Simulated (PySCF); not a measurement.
# Solver options tried on CaF2

Aim: find out which solver settings change the answer for CaF2.

Computed with PySCF 2.14.0. Level: each script names its method and basis.

## (1) The system as given

CaF2: 3 atoms, charge 0, spin multiplicity 1.

Bond lengths: Ca1–F2 2.055 Å, Ca1–F3 2.055 Å. Angles: F2–Ca1–F3 145.1°.

## (2) The base run

Contents of input.py:

```python
from pyscf import gto, scf

mol = gto.M(
    atom='Ca 0.0019 -0.2885 0; F -0.0021 0.3271 1.9609; F -0.0021 0.3271 -1.9609',
    basis='pcseg-1',
    charge=0,
    spin=0,
    verbose=4,
)
mf = scf.RHF(mol)
mf = mf.density_fit(auxbasis='def2-universal-jkfit')
mf.kernel()
mf.nuc_grad_method().kernel()
mf.dip_moment()
print('orbital energies (hartree):', mf.mo_energy[..., max(0, mol.nelec[1]-3):mol.nelec[0]+3].round(4))
```

Started as:

```
> OMP_NUM_THREADS=1 python input.py
```

Its log is not repeated here.

In short: E(SCF) = -875.634220 Eh, 9 cycles, μ = 4.77 D.

## (3) Level shift 0.5 hartree

Variant 1 changes level shift: none → 0.5 hartree.

input.py, as its differences from that of step 2:

```diff
@@ -11,2 +11,3 @@
 mf = mf.density_fit(auxbasis='def2-universal-jkfit')
+mf.level_shift = 0.5
 mf.kernel()
```

Started as:

```
> OMP_NUM_THREADS=1 python input.py
```

The program printed, cut to the lines that bear on the results:

```text
[lines on the frontier levels of each cycle are left out]
PySCF version 2.14.0

[INPUT] verbose = 4
[INPUT] num. atoms = 3
[INPUT] num. electrons = 38
[INPUT] charge = 0
[INPUT] spin (= nelec alpha-beta = 2S) = 0
[INPUT] symmetry False subgroup None
[INPUT] Mole.unit = angstrom
[INPUT] Symbol           X                Y                Z      unit          X                Y                Z       unit  Magmom
[INPUT]  1 Ca     0.001900000000  -0.288500000000   0.000000000000 AA    0.003590479637  -0.545185986937   0.000000000000 Bohr   0.0
[INPUT]  2 F     -0.002100000000   0.327100000000   1.960900000000 AA   -0.003968424862   0.618129415345   3.705563957660 Bohr   0.0
[INPUT]  3 F     -0.002100000000   0.327100000000  -1.960900000000 AA   -0.003968424862   0.618129415345  -3.705563957660 Bohr   0.0

nuclear repulsion = 103.620201121094
number of shells = 9
number of NR pGTOs = 114
number of NR cGTOs = 52
basis = pcseg-1
ecp = {}

******** <class 'pyscf.df.df_jk.DFRHF'> ********
method = DFRHF
initial guess = minao
damping factor = 0
level_shift factor = 0.5
DIIS = <class 'pyscf.scf.diis.CDIIS'>
diis_start_cycle = 1
diis_space = 8
diis_damp = 0
SCF conv_tol = 1e-09
SCF conv_tol_grad = None
SCF max_cycles = 50
direct_scf = False
Set gradient conv threshold to 3.16228e-05
Initial guess from minao.
******** <class 'pyscf.df.df.DF'> ********
auxbasis = def2-universal-jkfit
init E= -874.984238596272
cycle= 1 E= -875.466274552664  delta_E= -0.482  |g|= 0.863  |ddm|= 2.31
cycle= 2 E= -875.60870211259  delta_E= -0.142  |g|= 0.299  |ddm|= 0.605
cycle= 3 E= -875.62784007316  delta_E= -0.0191  |g|= 0.0929  |ddm|= 0.173
cycle= 4 E= -875.632322035564  delta_E= -0.00448  |g|= 0.0404  |ddm|= 0.102
cycle= 5 E= -875.633634291812  delta_E= -0.00131  |g|= 0.0209  |ddm|= 0.06
cycle= 6 E= -875.634068235347  delta_E= -0.000434  |g|= 0.0105  |ddm|= 0.0385
cycle= 7 E= -875.634182743156  delta_E= -0.000115  |g|= 0.00529  |ddm|= 0.02
cycle= 8 E= -875.634211022593  delta_E= -2.83e-05  |g|= 0.00258  |ddm|= 0.00951
cycle= 9 E= -875.63421769449  delta_E= -6.67e-06  |g|= 0.00125  |ddm|= 0.0044
cycle= 10 E= -875.634219267335  delta_E= -1.57e-06  |g|= 0.000612  |ddm|= 0.00206
cycle= 11 E= -875.634219646609  delta_E= -3.79e-07  |g|= 0.000297  |ddm|= 0.00102
cycle= 12 E= -875.634219736341  delta_E= -8.97e-08  |g|= 0.000144  |ddm|= 0.000506
cycle= 13 E= -875.634219757452  delta_E= -2.11e-08  |g|= 7.11e-05  |ddm|= 0.000251
cycle= 14 E= -875.634219762556  delta_E= -5.1e-09  |g|= 3.43e-05  |ddm|= 0.000127
cycle= 15 E= -875.634219763752  delta_E= -1.2e-09  |g|= 1.66e-05  |ddm|= 6.16e-05
cycle= 16 E= -875.634219764032  delta_E= -2.8e-10  |g|= 8.07e-06  |ddm|= 3.01e-05
Extra cycle  E= -875.634219764109  delta_E= -7.64e-11  |g|= 2.48e-06  |ddm|= 2.2e-05
converged SCF energy = -875.634219764109

******** <class 'pyscf.df.grad.rhf.Gradients'> for <class 'pyscf.df.df_jk.DFRHF'> ********
unit = Eh/Bohr
--------------- DFRHF gradients ---------------
         x                y                z
0 Ca     0.0000630067    -0.0096967355    -0.0000000000
1 F    -0.0000315034     0.0048483677     0.0098110838
2 F    -0.0000315034     0.0048483677    -0.0098110838
----------------------------------------------
Dipole moment(X, Y, Z, Debye):  0.03096, -4.76518,  0.00000
orbital energies (hartree): [-0.509  -0.5082 -0.5057 -0.0018  0.099   0.1092]
```

Wall time 2.2 s (1 thread of Arm Neoverse N1, shared host).

Result: E(SCF) = -875.634220 Eh (no change), 16 cycles, μ = 4.77 D.

## (4) Initial guess atom

Variant 2 changes initial guess: minao → atom.

input.py, as its differences from that of step 2:

```diff
@@ -11,2 +11,3 @@
 mf = mf.density_fit(auxbasis='def2-universal-jkfit')
+mf.init_guess = 'atom'
 mf.kernel()
```

Started as:

```
> OMP_NUM_THREADS=1 python input.py
```

The program printed:

```text
[... 23 set-up lines left out, the same as in an earlier log ...]
initial guess = atom
[... 1 set-up line left out, the same as in an earlier log ...]
level_shift factor = 0
[... 9 set-up lines left out, the same as in an earlier log ...]
Initial guess from superposition of atomic densities.
Spherically averaged atomic HF for {'F', 'Ca'}
[... 1 set-up line left out, the same as in an earlier log ...]
******** <class 'pyscf.scf.atom_hf.AtomSphAverageRHF'> ********
method = AtomSphAverageRHF
[... 2 set-up lines left out, the same as in an earlier log ...]
level_shift factor = 0
[... 7 set-up lines left out, the same as in an earlier log ...]
direct_scf = True
direct_scf_tol = 1e-13
atom = Ca
[... 2 set-up lines left out, the same as in an earlier log ...]
init E= -676.589829616964
cycle= 1 E= -676.647902362073  delta_E= -0.0581  |g|=    0  |ddm|= 0.399
cycle= 2 E= -676.648035050983  delta_E= -0.000133  |g|=    0  |ddm|= 0.114
cycle= 3 E= -676.648051907182  delta_E= -1.69e-05  |g|=    0  |ddm|= 0.0517
cycle= 4 E= -676.648051977998  delta_E= -7.08e-08  |g|=    0  |ddm|= 0.00312
cycle= 5 E= -676.648051978006  delta_E= -7.28e-12  |g|=    0  |ddm|= 1.27e-05
Extra cycle  E= -676.648051978006  delta_E= -5.68e-13  |g|=    0  |ddm|= 9.95e-07
Atomic HF for atom  Ca  converged. SCF energy = -676.648051978006

******** <class 'pyscf.scf.atom_hf.AtomSphAverageRHF'> ********
method = AtomSphAverageRHF
initial guess = minao
damping factor = 0
level_shift factor = 0
DIIS = <class 'pyscf.scf.diis.CDIIS'>
diis_start_cycle = 1
diis_space = 8
diis_damp = 0
SCF conv_tol = 1e-09
SCF conv_tol_grad = None
SCF max_cycles = 50
direct_scf = True
direct_scf_tol = 1e-13
atom = F
Set gradient conv threshold to 3.16228e-05
[... 1 set-up line as earlier in the session ...]
init E= -98.9783759314275
cycle= 1 E= -98.9946045427928  delta_E= -0.0162  |g|=    0  |ddm|= 0.083
cycle= 2 E= -98.9948116199925  delta_E= -0.000207  |g|=    0  |ddm|= 0.0328
cycle= 3 E= -98.9948711974311  delta_E= -5.96e-05  |g|=    0  |ddm|= 0.0104
cycle= 4 E= -98.9948713869186  delta_E= -1.89e-07  |g|=    0  |ddm|= 0.000874
cycle= 5 E= -98.994871386919  delta_E= -3.13e-13  |g|=    0  |ddm|= 7.27e-07
Extra cycle  E= -98.994871386919  delta_E=    0  |g|=    0  |ddm|= 7.66e-09
Atomic HF for atom  F  converged. SCF energy = -98.994871386919

******** <class 'pyscf.df.df.DF'> ********
auxbasis = def2-universal-jkfit
init E= -875.034157618668
  HOMO = -0.674502764377847  LUMO = -0.142112786709556  gap/eV = 14.48707
cycle= 1 E= -875.484563095205  delta_E= -0.45  |g|= 0.914  |ddm|= 2.18
  HOMO = -0.350602777139219  LUMO = -0.0118876088889208  gap/eV = 9.21691
cycle= 2 E= -875.562743313386  delta_E= -0.0782  |g|= 0.686  |ddm|=  0.9
  HOMO = -0.500957409987159  LUMO = -0.00399124785707272  gap/eV = 13.52314
cycle= 3 E= -875.634036437389  delta_E= -0.0713  |g|= 0.0181  |ddm|= 0.365
  HOMO = -0.504667955043634  LUMO = -0.00199164382073613  gap/eV = 13.67852
cycle= 4 E= -875.634206203576  delta_E= -0.00017  |g|= 0.00529  |ddm|= 0.0303
  HOMO = -0.50551400730484  LUMO = -0.00185960312757061  gap/eV = 13.70513
cycle= 5 E= -875.634218796271  delta_E= -1.26e-05  |g|= 0.00121  |ddm|= 0.00944
  HOMO = -0.505683444240195  LUMO = -0.00181430615602496  gap/eV = 13.71098
cycle= 6 E= -875.63421970118  delta_E= -9.05e-07  |g|= 0.000314  |ddm|= 0.00276
  HOMO = -0.505716253142679  LUMO = -0.00183604475969101  gap/eV = 13.71128
cycle= 7 E= -875.634219762674  delta_E= -6.15e-08  |g|= 4.57e-05  |ddm|= 0.000755
  HOMO = -0.505722963148939  LUMO = -0.0018376960494324  gap/eV = 13.71142
cycle= 8 E= -875.634219764066  delta_E= -1.39e-09  |g|= 8.28e-06  |ddm|= 9.61e-05
  HOMO = -0.505724983680136  LUMO = -0.00183788398512386  gap/eV = 13.71147
cycle= 9 E= -875.634219764118  delta_E= -5.21e-11  |g|= 1.49e-06  |ddm|= 1.94e-05
  HOMO = -0.505725344214355  LUMO = -0.00183789497699571  gap/eV = 13.71148
Extra cycle  E= -875.634219764118  delta_E= 2.27e-13  |g|= 5.98e-07  |ddm|= 2.1e-06
converged SCF energy = -875.634219764118

******** <class 'pyscf.df.grad.rhf.Gradients'> for <class 'pyscf.df.df_jk.DFRHF'> ********
unit = Eh/Bohr
--------------- DFRHF gradients ---------------
         x                y                z
0 Ca     0.0000630075    -0.0096968543     0.0000000000
1 F    -0.0000315038     0.0048484271     0.0098112332
2 F    -0.0000315038     0.0048484271    -0.0098112332
----------------------------------------------
Dipole moment(X, Y, Z, Debye):  0.03096, -4.76518, -0.00000
orbital energies (hartree): [-0.509  -0.5082 -0.5057 -0.0018  0.099   0.1092]
```

Wall time 2.1 s (1 thread of Arm Neoverse N1, shared host).

This run: E(SCF) = -875.634220 Eh (no change), 9 cycles, μ = 4.77 D.

## (5) Initial guess 1e

Variant 3 changes initial guess: minao → 1e.

input.py, as its differences from that of step 2:

```diff
@@ -11,2 +11,3 @@
 mf = mf.density_fit(auxbasis='def2-universal-jkfit')
+mf.init_guess = '1e'
 mf.kernel()
```

Started as:

```
> OMP_NUM_THREADS=1 python input.py
```

The program printed, cut to the lines that bear on the results:

```text
[lines on the frontier levels of each cycle are left out]
[... 23 set-up lines left out, the same as in an earlier log ...]
initial guess = 1e
[... 11 set-up lines left out, the same as in an earlier log ...]
Initial guess from hcore.
[... 1 set-up line left out, the same as in an earlier log ...]
[... 3 set-up lines left out, the same as in an earlier log ...]
init E= -838.983675118056
cycle= 1 E= -835.77472799231  delta_E= 3.21  |g|= 7.17  |ddm|= 16.2
cycle= 2 E= -824.857591763172  delta_E= 10.9  |g|= 6.95  |ddm|= 15.8
cycle= 3 E= -873.676023728065  delta_E= -48.8  |g|= 3.24  |ddm|= 10.2
cycle= 4 E= -875.002857836085  delta_E= -1.33  |g|= 1.68  |ddm|= 1.38
cycle= 5 E= -875.51493000406  delta_E= -0.512  |g|= 0.73  |ddm|= 1.14
cycle= 6 E= -875.630651608636  delta_E= -0.116  |g|= 0.0887  |ddm|= 0.583
cycle= 7 E= -875.634173559505  delta_E= -0.00352  |g|= 0.0112  |ddm|= 0.145
cycle= 8 E= -875.634218029897  delta_E= -4.45e-05  |g|= 0.00157  |ddm|= 0.0146
cycle= 9 E= -875.634219627722  delta_E= -1.6e-06  |g|= 0.000496  |ddm|= 0.00317
cycle= 10 E= -875.63421975304  delta_E= -1.25e-07  |g|= 0.000192  |ddm|= 0.000926
cycle= 11 E= -875.634219763863  delta_E= -1.08e-08  |g|= 1.96e-05  |ddm|= 0.000307
cycle= 12 E= -875.634219764108  delta_E= -2.46e-10  |g|= 4.55e-06  |ddm|= 4.72e-05
Extra cycle  E= -875.634219764115  delta_E= -6.71e-12  |g|= 1.94e-06  |ddm|= 5.46e-06
converged SCF energy = -875.634219764115

******** <class 'pyscf.df.grad.rhf.Gradients'> for <class 'pyscf.df.df_jk.DFRHF'> ********
unit = Eh/Bohr
--------------- DFRHF gradients ---------------
         x                y                z
0 Ca     0.0000630084    -0.0096969890    -0.0000000000
1 F    -0.0000315042     0.0048484945     0.0098113678
2 F    -0.0000315042     0.0048484945    -0.0098113678
----------------------------------------------
Dipole moment(X, Y, Z, Debye):  0.03096, -4.76518, -0.00000
orbital energies (hartree): [-0.509  -0.5082 -0.5057 -0.0018  0.099   0.1092]
```

Wall time 1.9 s (1 thread of Arm Neoverse N1, shared host).

Result: E(SCF) = -875.634220 Eh (no change), 12 cycles, μ = 4.77 D.

## (6) Smearing width 0.05 hartree

Variant 4 changes smearing width: none → 0.05 hartree; step after the SCF: gradient → none.

input.py, as its differences from that of step 2:

```diff
@@ -11,4 +11,4 @@
 mf = mf.density_fit(auxbasis='def2-universal-jkfit')
+mf = scf.addons.smearing_(mf, sigma=0.05, method='fermi')
 mf.kernel()
-mf.nuc_grad_method().kernel()
 mf.dip_moment()
```

Started as:

```
> OMP_NUM_THREADS=1 python input.py
```

The program printed:

```text
[... 21 set-up lines left out, the same as in an earlier log ...]
******** <class 'pyscf.scf.smearing.SmearingDFRHF'> ********
method = SmearingDFRHF
[... 15 set-up lines left out, the same as in an earlier log ...]
init E= -874.984238596272
    sigma = 0.05  Optimized mu = -0.359212736896  entropy = 0.308842277964
    Total E(T) = -875.501450128572  Free energy = -875.51689224247  E0 = -875.509171185521
cycle= 1 E= -875.501450128572  delta_E= -0.517  |g|= 0.517  |ddm|= 2.39
    sigma = 0.05  Optimized mu = -0.161290199667  entropy = 1.41273684083
    Total E(T) = -875.490776555884  Free energy = -875.561413397926  E0 = -875.526094976905
cycle= 2 E= -875.490776555884  delta_E= 0.0107  |g|= 0.414  |ddm|= 0.797
    sigma = 0.05  Optimized mu = -0.228324249492  entropy = 0.437508695593
    Total E(T) = -875.615293901243  Free energy = -875.637169336023  E0 = -875.626231618633
cycle= 3 E= -875.615293901243  delta_E= -0.125  |g|= 0.0197  |ddm|= 0.364
    sigma = 0.05  Optimized mu = -0.223572565744  entropy = 0.440785651605
    Total E(T) = -875.615550244231  Free energy = -875.637589526812  E0 = -875.626569885522
cycle= 4 E= -875.615550244231  delta_E= -0.000256  |g|= 0.00487  |ddm|= 0.0413
    sigma = 0.05  Optimized mu = -0.224105838157  entropy = 0.435372419163
    Total E(T) = -875.61584014962  Free energy = -875.637608770578  E0 = -875.626724460099
cycle= 5 E= -875.61584014962  delta_E= -0.00029  |g|= 0.000576  |ddm|= 0.0118
    sigma = 0.05  Optimized mu = -0.224155962285  entropy = 0.435195502906
    Total E(T) = -875.615849796074  Free energy = -875.63760957122  E0 = -875.626729683647
cycle= 6 E= -875.615849796074  delta_E= -9.65e-06  |g|= 0.000166  |ddm|= 0.00287
    sigma = 0.05  Optimized mu = -0.224145462068  entropy = 0.435377238094
    Total E(T) = -875.615840745998  Free energy = -875.637609607903  E0 = -875.626725176951
cycle= 7 E= -875.615840745998  delta_E= 9.05e-06  |g|= 3.33e-05  |ddm|= 0.000545
    sigma = 0.05  Optimized mu = -0.224148789203  entropy = 0.435357031079
    Total E(T) = -875.615841757256  Free energy = -875.63760960881  E0 = -875.626725683033
cycle= 8 E= -875.615841757256  delta_E= -1.01e-06  |g|= 5.34e-06  |ddm|= 6.5e-05
    sigma = 0.05  Optimized mu = -0.224149610984  entropy = 0.43535320997
    Total E(T) = -875.615841948371  Free energy = -875.637609608869  E0 = -875.62672577862
cycle= 9 E= -875.615841948371  delta_E= -1.91e-07  |g|= 1.27e-06  |ddm|= 1.9e-05
    sigma = 0.05  Optimized mu = -0.224149560734  entropy = 0.435353245717
    Total E(T) = -875.615841946582  Free energy = -875.637609608868  E0 = -875.626725777725
cycle= 10 E= -875.615841946582  delta_E= 1.79e-09  |g|= 2.44e-07  |ddm|= 3.72e-06
    sigma = 0.05  Optimized mu = -0.224149547431  entropy = 0.435353196089
    Total E(T) = -875.615841949067  Free energy = -875.637609608872  E0 = -875.626725778969
cycle= 11 E= -875.615841949067  delta_E= -2.48e-09  |g|= 3.94e-08  |ddm|= 9.09e-07
    sigma = 0.05  Optimized mu = -0.224149543387  entropy = 0.435353229688
    Total E(T) = -875.615841947389  Free energy = -875.637609608873  E0 = -875.626725778131
cycle= 12 E= -875.615841947389  delta_E= 1.68e-09  |g|= 6.01e-09  |ddm|= 1.29e-07
    sigma = 0.05  Optimized mu = -0.224149543507  entropy = 0.435353229179
    Total E(T) = -875.615841947411  Free energy = -875.63760960887  E0 = -875.626725778141
cycle= 13 E= -875.615841947411  delta_E= -2.24e-11  |g|= 3.75e-09  |ddm|= 1.16e-08
    sigma = 0.05  Optimized mu = -0.224149543358  entropy = 0.435353228669
    Total E(T) = -875.615841947441  Free energy = -875.637609608874  E0 = -875.626725778157
Extra cycle  E= -875.615841947441  delta_E= -2.96e-11  |g|= 1.47e-09  |ddm|= 1.09e-08
converged SCF energy = -875.615841947441
Dipole moment(X, Y, Z, Debye):  0.02984, -4.59304, -0.00000
orbital energies (hartree): [-0.5127 -0.5119 -0.5095 -0.0036  0.0984  0.1086]
```

Run time: 1.5 s. Hardware: 1 thread of Arm Neoverse N1, shared host.

Result: E(SCF) = -875.615842 Eh (+0.5001 eV from the base), 13 cycles, μ = 4.59 D.

The energy is that at the smeared occupations, without the entropy term.

## (7) Point-group symmetry on

Variant 5 changes point-group symmetry: off → on.

input.py, as its differences from that of step 2:

```diff
@@ -7,2 +7,3 @@
     spin=0,
+    symmetry=True,
     verbose=4,
```

Started as:

```
> OMP_NUM_THREADS=1 python input.py
```

The program printed, cut to the lines that bear on the results:

```text
[lines on the frontier levels of each cycle are left out]
[... 7 set-up lines left out, the same as in an earlier log ...]
[INPUT] symmetry True subgroup None
[... 7 set-up lines left out, the same as in an earlier log ...]
point group symmetry = C2v
symmetry origin: [9.94592697e-06 5.85815099e-03 3.50596745e-17]
symmetry axis x: [-9.99978890e-01 -6.49758863e-03 -7.70284008e-19]
symmetry axis y: [ 0.00000000e+00 -1.18549211e-16  1.00000000e+00]
symmetry axis z: [ 6.49758863e-03 -9.99978890e-01 -1.18546709e-16]
num. orbitals of irrep A1 = 22
num. orbitals of irrep A2 = 6
num. orbitals of irrep B1 = 9
num. orbitals of irrep B2 = 15
[... 6 set-up lines left out, the same as in an earlier log ...]
******** <class 'pyscf.df.df_jk.DFSymAdaptedRHF'> ********
method = DFSymAdaptedRHF
[... 11 set-up lines left out, the same as in an earlier log ...]
Freeze 0 electrons in irreps []
    38 free electrons in irreps A1 A2 B1 B2
[... 4 set-up lines left out, the same as in an earlier log ...]
init E= -874.984238596272
cycle= 1 E= -875.51088091021  delta_E= -0.527  |g|= 0.823  |ddm|= 2.41
cycle= 2 E= -875.576893825763  delta_E= -0.066  |g|= 0.613  |ddm|=  0.8
cycle= 3 E= -875.633973817368  delta_E= -0.0571  |g|= 0.0197  |ddm|= 0.331
cycle= 4 E= -875.634202406059  delta_E= -0.000229  |g|= 0.00534  |ddm|= 0.0374
cycle= 5 E= -875.634218566332  delta_E= -1.62e-05  |g|= 0.00126  |ddm|= 0.0114
cycle= 6 E= -875.634219690601  delta_E= -1.12e-06  |g|= 0.000329  |ddm|= 0.00323
cycle= 7 E= -875.63421976229  delta_E= -7.17e-08  |g|= 5.06e-05  |ddm|= 0.000827
cycle= 8 E= -875.634219764047  delta_E= -1.76e-09  |g|= 9.53e-06  |ddm|= 0.00011
cycle= 9 E= -875.634219764115  delta_E= -6.8e-11  |g|= 1.84e-06  |ddm|= 2.07e-05
Extra cycle  E= -875.634219764117  delta_E= -2.05e-12  |g|= 7.55e-07  |ddm|= 2.38e-06
converged SCF energy = -875.634219764117

******** <class 'pyscf.df.grad.rhf.Gradients'> for <class 'pyscf.df.df_jk.DFSymAdaptedRHF'> ********
unit = Eh/Bohr
--------------- DFSymAdaptedRHF gradients ---------------
         x                y                z
0 Ca     0.0000630075    -0.0096968611    -0.0000000000
1 F    -0.0000315038     0.0048484306     0.0098112357
2 F    -0.0000315038     0.0048484306    -0.0098112357
----------------------------------------------
Dipole moment(X, Y, Z, Debye):  0.03096, -4.76518,  0.00000
orbital energies (hartree): [-0.509  -0.5082 -0.5057 -0.0018  0.099   0.1092]
```

It took 2 s on 1 thread of Arm Neoverse N1, shared host.

Outcome: E(SCF) = -875.634220 Eh (no change), 9 cycles, μ = 4.77 D.

## (8) Side by side

```
                        run  E(SCF) (hartree)  from base (eV)  cycles  gap (eV)  SCF dipole (D)
                       base       -875.634220               0       9     13.71            4.77
    level shift 0.5 hartree       -875.634220          0.0000      16     13.71            4.77
         initial guess atom       -875.634220          0.0000       9     13.71            4.77
           initial guess 1e       -875.634220          0.0000      12     13.71            4.77
smearing width 0.05 hartree       -875.615842         +0.5001      13       n/a            4.59
    point-group symmetry on       -875.634220          0.0000       9     13.71            4.77
```

Wall time on 1 thread of Arm Neoverse N1, shared host, start-up included: base 2.1 s; level shift 0.5 hartree 2.2 s; initial guess atom 2.1 s; initial guess 1e 1.9 s; smearing width 0.05 hartree 1.5 s; point-group symmetry on 2 s.

Distance from each run's final energy (log10 hartree) by cycle:

```
                        run  cycle 1  cycle 2  cycle 3  cycle 5  cycle 8  cycle 12
                       base     -0.9     -1.2     -3.6     -5.9    -10.1      done
    level shift 0.5 hartree     -0.8     -1.6     -2.2     -3.2     -5.1      -7.6
         initial guess atom     -0.8     -1.1     -3.7     -6.0    -10.3      done
           initial guess 1e      1.6      1.7      0.3     -0.9     -5.8     < -11
smearing width 0.05 hartree     -0.9     -0.9     -3.3     -5.7     -6.7     -10.3
    point-group symmetry on     -0.9     -1.2     -3.6     -5.9    -10.2      done
```

The SCF energy stays the same, to the digits that matter, with level shift 0.5 hartree or initial guess atom or initial guess 1e or point-group symmetry on. The base needs 9 cycles and the run with level shift 0.5 hartree needs 16.
